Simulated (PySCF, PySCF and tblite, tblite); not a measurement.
# C6H9Br: telling isomers apart by computed NMR

Aim: see whether computed shieldings tell isomers of C6H9Br apart.

Computed with tblite 0.8.0 (tight binding) and PySCF 2.14.0 (DFT, with response routines of our own); each step states its level. Atoms count from 0 throughout.

## 1. The starting structure

16 atoms, charge 0, multiplicity 1; geometry from: MMFF94s geometry. This is the first candidate.

Bonds of the start (Å): Br0–C1 1.90, C1–C2 1.51, C1–C5 1.57, C1–C6 1.55, C2–C3 1.53, C2–H7 1.10, C2–H8 1.10, C3–C4 1.54, C3–H10 1.09, C3–H9 1.11, C4–C5 1.55, C4–C6 1.57, C4–H11 1.09, C5–H12 1.10, C5–H13 1.09, C6–H14 1.09, C6–H15 1.10.

## 2. GFN2-xTB relaxation, isomer A, conformer 1

What the job is given:

```
{"job": {"xc": "GFN2-xTB", "basis": "xTB", "kind": "relax"}, "charge": 0, "multiplicity": 1}
Br     2.444300     1.433200     0.680600
C      0.848300     0.505600     0.227900
C     -0.383700     1.314400    -0.100500
C     -1.366100     0.172700    -0.388100
C     -0.429600    -1.016000    -0.118300
C      0.342200    -0.636100     1.172600
C      0.906300    -0.622000    -0.841200
H     -0.725100     1.944800     0.735600
H     -0.249400     1.945700    -0.986800
H     -2.219600     0.172600     0.314000
H     -1.741900     0.180800    -1.409700
H     -0.808500    -2.033200    -0.233600
H      1.089700    -1.361700     1.523600
H     -0.257000    -0.335700     2.031500
H      0.822500    -0.306100    -1.882100
H      1.719800    -1.350200    -0.736900
```

Started as:

```sh
> OMP_NUM_THREADS=1 python ens_run.py task.json out
```

This one command runs the whole study; its stages follow in the order run.

The program printed:

```text
step      E/eV     max force
  0    -585.16447    1.923
  1    -585.26165    0.675
  2    -585.29993    0.428
  3    -585.32032    0.384
  4    -585.33043    0.236
  5    -585.33623    0.137
  6    -585.33940    0.131
  7    -585.34240    0.140
  8    -585.34490    0.122
  9    -585.34656    0.092
 10    -585.34747    0.088
 11    -585.34820    0.082
 12    -585.34910    0.098
 13    -585.35010    0.115
 14    -585.35083    0.080
 15    -585.35117    0.037
 16    -585.35117    0.037
 17    -585.35128    0.029
 18    -585.35148    0.015
 19    -585.35151    0.014
 20    -585.35156    0.014
 21    -585.35158    0.014
 22    -585.35161    0.010
 23    -585.35162    0.007
 24    -585.35163    0.006
 25    -585.35164    0.007
 26    -585.35164    0.008
 27    -585.35165    0.006
 28    -585.35166    0.005
 29    -585.35166    0.005
 30    -585.35166    0.003
```

The energy fell by 0.187 eV, and the atoms moved 0.05 Å (root mean square).

## 3. Shieldings, isomer A, conformer 1: PBE0/pcSseg-1

What the job is given:

```
{"job": {"xc": "PBE0", "basis": "pcSseg-1", "kind": "nmr", "pop": true}, "charge": 0, "multiplicity": 1}
Br     2.472690     1.450525     0.691918
C      0.864985     0.459155     0.241426
C     -0.365764     1.296446    -0.096444
C     -1.346641     0.134499    -0.373685
C     -0.402333    -1.045099    -0.116823
C      0.302683    -0.611330     1.180477
C      0.869370    -0.602351    -0.861767
H     -0.673020     1.924774     0.738959
H     -0.200111     1.932158    -0.965660
H     -2.195489     0.134378     0.308622
H     -1.722609     0.141848    -1.395792
H     -0.806993    -2.045409    -0.233455
H      1.052176    -1.318527     1.526247
H     -0.314993    -0.275415     2.010627
H      0.767056    -0.258292    -1.888755
H      1.691396    -1.308415    -0.777305
```

The program printed:

```text
coarse grid: 60664 points
cycle   1  E = -2807.2596430773  dE = -1.434e-01  |g| = 7.477e-01  |ddm| = 3.698e+00
cycle   2  E = -2807.2570072135  dE =  2.636e-03  |g| = 5.047e-01  |ddm| = 6.132e-01
cycle   3  E = -2807.2929140757  dE = -3.591e-02  |g| = 1.657e-01  |ddm| = 4.928e-01
cycle   4  E = -2807.2992556257  dE = -6.342e-03  |g| = 2.750e-02  |ddm| = 1.925e-01
cycle   5  E = -2807.2993879567  dE = -1.323e-04  |g| = 1.144e-02  |ddm| = 3.824e-02
cycle   6  E = -2807.2994186327  dE = -3.068e-05  |g| = 1.709e-03  |ddm| = 1.115e-02
cycle   7  E = -2807.2994190456  dE = -4.129e-07  |g| = 8.394e-04  |ddm| = 2.296e-03
final grid: 128672 points
cycle   8  E = -2807.2994234726  dE =  5.506e-08  |g| = 1.229e-03  |ddm| = 3.867e-03
cycle   9  E = -2807.2994230123  dE =  4.602e-07  |g| = 1.857e-03  |ddm| = 2.948e-03
cycle  10  E = -2807.2994238263  dE = -8.139e-07  |g| = 1.484e-04  |ddm| = 1.821e-03
cycle  11  E = -2807.2994238315  dE = -5.209e-09  |g| = 1.101e-05  |ddm| = 1.395e-04
cycle  12  E = -2807.2994238315  dE = -2.592e-11  |g| = 6.700e-06  |ddm| = 2.522e-05
converged SCF energy = -2807.2994238315

GIAO shielding tensors (ppm)
atom      isotropic    diamagn.    paramagn.     s11        s22        s33       span
  0 Br    2170.351    3120.658    -950.307   1701.556   1837.876   2971.622   1270.066
  1 C      117.738     244.325    -126.587     91.593     91.849    169.772     78.179
  2 C      148.563     246.003     -97.440    136.123    137.551    172.015     35.892
  3 C      155.045     247.299     -92.254    147.274    149.696    168.167     20.893
  4 C      151.623     246.277     -94.654    137.377    148.872    168.620     31.243
  5 C      135.931     249.730    -113.799    122.214    135.655    149.923     27.709
  6 C      135.935     249.737    -113.802    122.224    135.653    149.927     27.703
  7 H       29.711      29.261       0.451     25.249     28.496     35.389     10.140
  8 H       29.711      29.260       0.451     25.249     28.496     35.389     10.140
  9 H       29.907      29.503       0.404     25.603     26.704     37.415     11.812
 10 H       29.907      29.502       0.404     25.603     26.704     37.414     11.811
 11 H       29.301      30.943      -1.642     24.151     26.162     37.589     13.438
 12 H       29.767      31.058      -1.291     26.903     28.080     34.318      7.415
 13 H       30.274      30.734      -0.460     26.302     27.385     37.136     10.834
 14 H       30.273      30.733      -0.460     26.301     27.383     37.136     10.834
 15 H       29.768      31.059      -1.292     26.903     28.081     34.318      7.415
```

Run time: 28 s. Hardware: 1 thread of INTEL XEON PLATINUM 8581C at 2.10GHz, shared host.

In short: HOMO -7.59 eV, LUMO 0.46 eV; dipole 2.38 D.

## 4. Couplings, isomer A, conformer 1: B3LYP/6-31G*+pcJ-1

The job, as its differences from that of step 3:

```diff
@@ -1,2 +1,2 @@
-{"job": {"xc": "PBE0", "basis": "pcSseg-1", "kind": "nmr", "pop": true}, "charge": 0, "multiplicity": 1}
+{"job": {"xc": "B3LYP", "basis": {"default": "6-31G*", "H": "pcJ-1"}, "nuclei": ["H", "F", "P", "Si", "B"], "kind": "j"}, "charge": 0, "multiplicity": 1}
 Br     2.472690     1.450525     0.691918
```

The program printed:

```text
coarse grid: 60664 points
cycle   1  E = -2807.8628296567  dE = -5.364e-02  |g| = 4.134e-01  |ddm| = 3.496e+00
cycle   2  E = -2807.8460901736  dE =  1.674e-02  |g| = 4.959e-01  |ddm| = 8.455e-01
cycle   3  E = -2807.9080953161  dE = -6.201e-02  |g| = 5.490e-02  |ddm| = 4.920e-01
cycle   4  E = -2807.9087432567  dE = -6.479e-04  |g| = 2.604e-02  |ddm| = 1.125e-01
cycle   5  E = -2807.9088967414  dE = -1.535e-04  |g| = 8.787e-03  |ddm| = 3.817e-02
cycle   6  E = -2807.9089117286  dE = -1.499e-05  |g| = 2.973e-03  |ddm| = 1.099e-02
cycle   7  E = -2807.9089136976  dE = -1.969e-06  |g| = 3.226e-04  |ddm| = 3.460e-03
final grid: 128672 points
cycle   8  E = -2807.9088806868  dE = -1.535e-07  |g| = 4.757e-04  |ddm| = 3.302e-03
cycle   9  E = -2807.9088806044  dE =  8.236e-08  |g| = 7.499e-04  |ddm| = 1.304e-03
cycle  10  E = -2807.9088807442  dE = -1.398e-07  |g| = 6.385e-05  |ddm| = 8.161e-04
cycle  11  E = -2807.9088807452  dE = -9.718e-10  |g| = 1.300e-05  |ddm| = 7.538e-05
converged SCF energy = -2807.9088807452

Indirect spin-spin couplings (Hz)
  i      j    bonds     total        FC       PSO       DSO        SD
  7 H    8 H    2    -11.625   -11.758     1.722    -1.589         -
  7 H    9 H    3     11.154    10.751    -0.269     0.672         -
  7 H   10 H    3      3.601     4.083     1.356    -1.839         -
  7 H   11 H    4     -0.272     0.201     1.348    -1.821         -
  7 H   12 H    4     -0.208     0.134     1.071    -1.413         -
  7 H   13 H    4      0.483    -0.241    -0.958     1.682         -
  7 H   14 H    4     -0.353     0.038     1.222    -1.613         -
  7 H   15 H    4      1.886     2.468     1.451    -2.033         -
  8 H    9 H    3      3.601     4.084     1.356    -1.839         -
  8 H   10 H    3     11.155    10.753    -0.269     0.672         -
  8 H   11 H    4     -0.272     0.201     1.348    -1.821         -
  8 H   12 H    4      1.887     2.469     1.451    -2.033         -
  8 H   13 H    4     -0.354     0.037     1.222    -1.613         -
  8 H   14 H    4      0.484    -0.240    -0.958     1.682         -
  8 H   15 H    4     -0.209     0.133     1.071    -1.413         -
  9 H   10 H    2    -11.556   -11.302     1.839    -2.094         -
  9 H   11 H    3      1.938     2.032     0.447    -0.541         -
  9 H   12 H    4     -0.301     0.060     1.089    -1.450         -
  9 H   13 H    4      0.341    -0.215    -0.909     1.465         -
  9 H   14 H    4     -0.506    -0.062     1.241    -1.684         -
  9 H   15 H    4      1.882     2.392     1.454    -1.965         -
 10 H   11 H    3      1.939     2.033     0.447    -0.541         -
 10 H   12 H    4      1.883     2.394     1.454    -1.965         -
 10 H   13 H    4     -0.504    -0.060     1.241    -1.684         -
 10 H   14 H    4      0.339    -0.217    -0.909     1.465         -
 10 H   15 H    4     -0.303     0.059     1.089    -1.451         -
 11 H   12 H    3      4.001     3.943     0.405    -0.348         -
 11 H   13 H    3     -0.238     0.051     0.926    -1.215         -
 11 H   14 H    3     -0.239     0.050     0.926    -1.215         -
 11 H   15 H    3      4.001     3.943     0.405    -0.347         -
 12 H   13 H    2     -7.932    -7.915     1.815    -1.832         -
 12 H   14 H    4     -0.177     0.307     1.383    -1.867         -
 12 H   15 H    4      0.829     0.015    -1.024     1.838         -
 13 H   14 H    4      8.517     9.105     1.610    -2.199         -
 13 H   15 H    4     -0.176     0.307     1.383    -1.866         -
 14 H   15 H    2     -7.916    -7.898     1.815    -1.834         -
```

Run time: 33 s. Hardware: 1 thread of INTEL XEON PLATINUM 8581C at 2.10GHz, shared host.

In short: HOMO -7.24 eV, LUMO 0.28 eV; dipole 2.47 D.

## 5. Boltzmann average, isomer A: properties at PBE0/pcSseg-1

What the job is given:

```
{"job": {"study": "conf", "smiles": "Br[C@]12CC[C@H](C1)C2", "search": {"seed": 440, "n_embed": 45, "ff_keep": 10, "window": 2.5, "nmax": 3, "temps": [250, 298.15, 350], "t_ref": 298.15, "order": 0.001}, "level": {"nmr": {"xc": "PBE0", "basis": "pcSseg-1"}, "j": {"xc": "B3LYP", "basis": {"default": "6-31G*", "H": "pcJ-1"}, "nuclei": ["H", "F", "P", "Si", "B"]}}, "kind": "conf"}, "charge": 0, "multiplicity": 1}
Br     2.472690     1.450525     0.691918
C      0.864985     0.459155     0.241426
C     -0.365764     1.296446    -0.096444
C     -1.346641     0.134499    -0.373685
C     -0.402333    -1.045099    -0.116823
C      0.302683    -0.611330     1.180477
C      0.869370    -0.602351    -0.861767
H     -0.673020     1.924774     0.738959
H     -0.200111     1.932158    -0.965660
H     -2.195489     0.134378     0.308622
H     -1.722609     0.141848    -1.395792
H     -0.806993    -2.045409    -0.233455
H      1.052176    -1.318527     1.526247
H     -0.314993    -0.275415     2.010627
H      0.767056    -0.258292    -1.888755
H      1.691396    -1.308415    -0.777305
```

The program printed:

```text
conformer  sym    E(xTB)   E(DFT)   G(298.15 K)  weight  dipole/D
    1     Cs      0.000    0.000    0.000   1.0000    2.379

mean shielding (ppm) by class
class atoms           250 K   298.15 K      350 K
  0 Br 0           2170.351   2170.351   2170.351
  1 C  1            117.738    117.738    117.738
  2 C  2            148.563    148.563    148.563
  3 C  3            155.045    155.045    155.045
  4 C  4            151.623    151.623    151.623
  5 C  5,6          135.933    135.933    135.933
  6 H  7,8           29.711     29.711     29.711
  7 H  9,10          29.907     29.907     29.907
  8 H  11            29.301     29.301     29.301
  9 H  12,15         29.767     29.767     29.767
 10 H  13,14         30.274     30.274     30.274
```

The search (ETKDG and KDG, MMFF94s, GFN2-xTB) embedded 45 structures, kept 1 distinct ones after the force field and 1 after xTB; 1 was carried on (window 2.5 kcal/mol at the search's own energies). Energies: PBE0/pcSseg-1 with D3(BJ).

Conformer by conformer (298 K):

```csv
no.,group,mirror pair,ΔE xTB,ΔE DFT,ΔG,weight (%),μ (D),"A, B, C (GHz)"
1,Cs,no,0.00,0.00,0.00,100.0,2.38,"4.56, 1.11, 1.04"
```

Energies in kcal/mol. ΔG holds xTB vibrations and rotation, symmetry numbers and mirror pairs.

Shifts against references run at the same level (¹H TMS 31.72, ¹³C TMS 186.9, ⁷⁹Br HBr 2622 ppm of shielding), by class of atoms, at 298 K:

```csv
atoms,environment,average
C1,fully substituted sp3 carbon bonded to Br,69.2
"C5, C6",sp3 CH2 in a ring,51.0
C2,sp3 CH2 in a ring,38.4
C4,sp3 CH in a ring,35.3
C3,sp3 CH2 in a ring,31.9
H11,hydrogen on an sp3 CH in a ring,2.42
"H7, H8",hydrogen on an sp3 CH2 in a ring,2.01
"H12, H15",hydrogen on an sp3 CH2 in a ring,1.95
"H9, H10",hydrogen on an sp3 CH2 in a ring,1.81
"H13, H14",hydrogen on an sp3 CH2 in a ring,1.44
Br0,bromine bonded to C,452
```

Couplings (Hz, B3LYP/6-31G*+pcJ-1; one pair named for each class), from conformers that hold 100 % of the weight:

```csv
pair,bonds,average
H7–H8,2,-11.6
H9–H10,2,-11.6
H12–H13,2,-7.9
H7–H9,3,11.2
H11–H12,3,4.0
H7–H10,3,3.6
H9–H11,3,1.9
H13–H14,4,8.5
H7–H15,4,1.9
H9–H15,4,1.9
H12–H15,4,0.8
H9–H14,4,-0.5
```

Effective distances for nuclear Overhauser effects, ⟨r⁻⁶⟩^(−1/6) over all pairs of two classes (Å): H12···H13 2.00; H7···H9 2.58; H9···H11 2.64; H11···H12 2.66; H7···H13 2.83; H9···H13 2.83; H11···H13 2.90; H7···H12 3.96.

## 6. GFN2-xTB relaxation, isomer B, conformer 1

What the job is given:

```
{"job": {"xc": "GFN2-xTB", "basis": "xTB", "kind": "relax"}, "charge": 0, "multiplicity": 1}
Br    -1.104600    -1.953600     1.748300
C     -1.089200    -0.230700     0.859400
C      0.264600     0.578900     0.861900
C      1.338400    -0.278400     0.210500
C      0.529900    -0.870600    -0.936600
C     -0.815700    -0.187300    -0.678300
C     -0.400000     1.296900    -0.376100
H     -1.956600     0.345500     1.195100
H      0.509600     1.187600     1.728400
H      1.710400    -1.060700     0.899200
H      2.184400     0.307800    -0.135700
H      0.463000    -1.963100    -0.899400
H      0.945600    -0.581300    -1.903800
H     -1.636500    -0.357800    -1.362900
H      0.271900     1.786500    -1.082700
H     -1.222900     1.989200    -0.138700
```

The program printed:

```text
step      E/eV     max force
  0    -585.08018    2.125
  1    -585.20637    0.888
  2    -585.25436    0.712
  3    -585.28453    0.406
  4    -585.29715    0.252
  5    -585.30584    0.210
  6    -585.31097    0.211
  7    -585.31625    0.200
  8    -585.32180    0.182
  9    -585.32635    0.159
 10    -585.32936    0.131
 11    -585.33188    0.130
 12    -585.33475    0.138
 13    -585.33770    0.151
 14    -585.33954    0.100
 15    -585.34027    0.054
 16    -585.34062    0.045
 17    -585.34087    0.037
 18    -585.34087    0.037
 19    -585.34097    0.025
 20    -585.34110    0.020
 21    -585.34114    0.022
 22    -585.34122    0.016
 23    -585.34124    0.010
 24    -585.34126    0.008
 25    -585.34126    0.007
 26    -585.34127    0.008
 27    -585.34127    0.005
 28    -585.34128    0.004
 29    -585.34128    0.004
 30    -585.34128    0.004
 31    -585.34129    0.004
```

Relaxing gained 0.261 eV and moved the atoms by 0.08 Å on average (rms).

## 7. Shieldings, isomer B, conformer 1: PBE0/pcSseg-1

What the job is given:

```
{"job": {"xc": "PBE0", "basis": "pcSseg-1", "kind": "nmr", "pop": false}, "charge": 0, "multiplicity": 1}
Br    -0.967906    -1.999745     1.674335
C     -1.016612    -0.243099     0.828771
C      0.233323     0.639404     0.858606
C      1.300824    -0.266387     0.245547
C      0.483452    -0.854292    -0.928229
C     -0.843454    -0.134982    -0.687946
C     -0.369860     1.300436    -0.394418
H     -1.911782     0.245363     1.207457
H      0.503485     1.208054     1.743828
H      1.638854    -1.031295     0.943650
H      2.167197     0.302408    -0.088952
H      0.379726    -1.936781    -0.864017
H      0.905712    -0.605347    -1.900708
H     -1.662807    -0.349878    -1.367995
H      0.329828     1.738835    -1.100983
H     -1.177578     1.996251    -0.180354
```

The program printed:

```text
coarse grid: 60664 points
cycle   1  E = -2807.2627619724  dE = -1.366e-01  |g| = 7.387e-01  |ddm| = 3.698e+00
cycle   2  E = -2807.2599224867  dE =  2.839e-03  |g| = 4.896e-01  |ddm| = 6.288e-01
cycle   3  E = -2807.2921743381  dE = -3.225e-02  |g| = 1.776e-01  |ddm| = 5.265e-01
cycle   4  E = -2807.2994889462  dE = -7.315e-03  |g| = 2.946e-02  |ddm| = 2.150e-01
cycle   5  E = -2807.2996327620  dE = -1.438e-04  |g| = 1.093e-02  |ddm| = 4.073e-02
cycle   6  E = -2807.2996622572  dE = -2.950e-05  |g| = 1.920e-03  |ddm| = 1.233e-02
cycle   7  E = -2807.2996628781  dE = -6.209e-07  |g| = 6.221e-04  |ddm| = 2.281e-03
final grid: 128672 points
cycle   8  E = -2807.2996600927  dE = -2.909e-08  |g| = 7.977e-04  |ddm| = 2.928e-03
cycle   9  E = -2807.2996599773  dE =  1.155e-07  |g| = 1.080e-03  |ddm| = 1.689e-03
cycle  10  E = -2807.2996602176  dE = -2.403e-07  |g| = 1.076e-04  |ddm| = 1.010e-03
cycle  11  E = -2807.2996602203  dE = -2.726e-09  |g| = 1.049e-05  |ddm| = 1.172e-04
cycle  12  E = -2807.2996602203  dE = -3.547e-11  |g| = 5.488e-06  |ddm| = 2.140e-05
converged SCF energy = -2807.2996602203

GIAO shielding tensors (ppm)
atom      isotropic    diamagn.    paramagn.     s11        s22        s33       span
  0 Br    2307.107    3122.210    -815.103   1849.984   2060.064   3011.274   1161.290
  1 C      122.405     247.670    -125.266     93.016    104.701    169.497     76.480
  2 C      138.636     246.654    -108.019    115.292    141.408    159.207     43.915
  3 C      160.592     245.616     -85.023    153.570    155.977    172.230     18.661
  4 C      160.596     245.620     -85.024    153.567    155.986    172.235     18.668
  5 C      138.634     246.665    -108.030    115.283    141.424    159.195     43.912
  6 C      152.537     249.211     -96.674    145.229    146.979    165.401     20.172
  7 H       27.771      31.048      -3.277     19.865     28.880     34.568     14.703
  8 H       29.268      30.754      -1.485     25.134     25.476     37.195     12.061
  9 H       29.584      28.837       0.746     24.045     29.265     35.441     11.396
 10 H       30.141      29.185       0.956     25.630     26.498     38.295     12.666
 11 H       29.583      28.839       0.745     24.043     29.268     35.439     11.396
 12 H       30.141      29.185       0.955     25.629     26.499     38.295     12.667
 13 H       29.268      30.755      -1.487     25.134     25.475     37.195     12.061
 14 H       30.721      30.417       0.303     24.860     27.979     39.323     14.463
 15 H       30.420      30.862      -0.443     25.617     28.206     37.435     11.818
```

Wall time 26 s (1 thread of INTEL XEON PLATINUM 8581C at 2.10GHz, shared host).

In short: HOMO -7.71 eV, LUMO 0.47 eV; dipole 2.25 D.

(Part 1 of 3 ends here.)

Hardware used for the timed runs behind this: one thread of Intel Xeon Platinum 8581C. The machines were shared with other jobs.
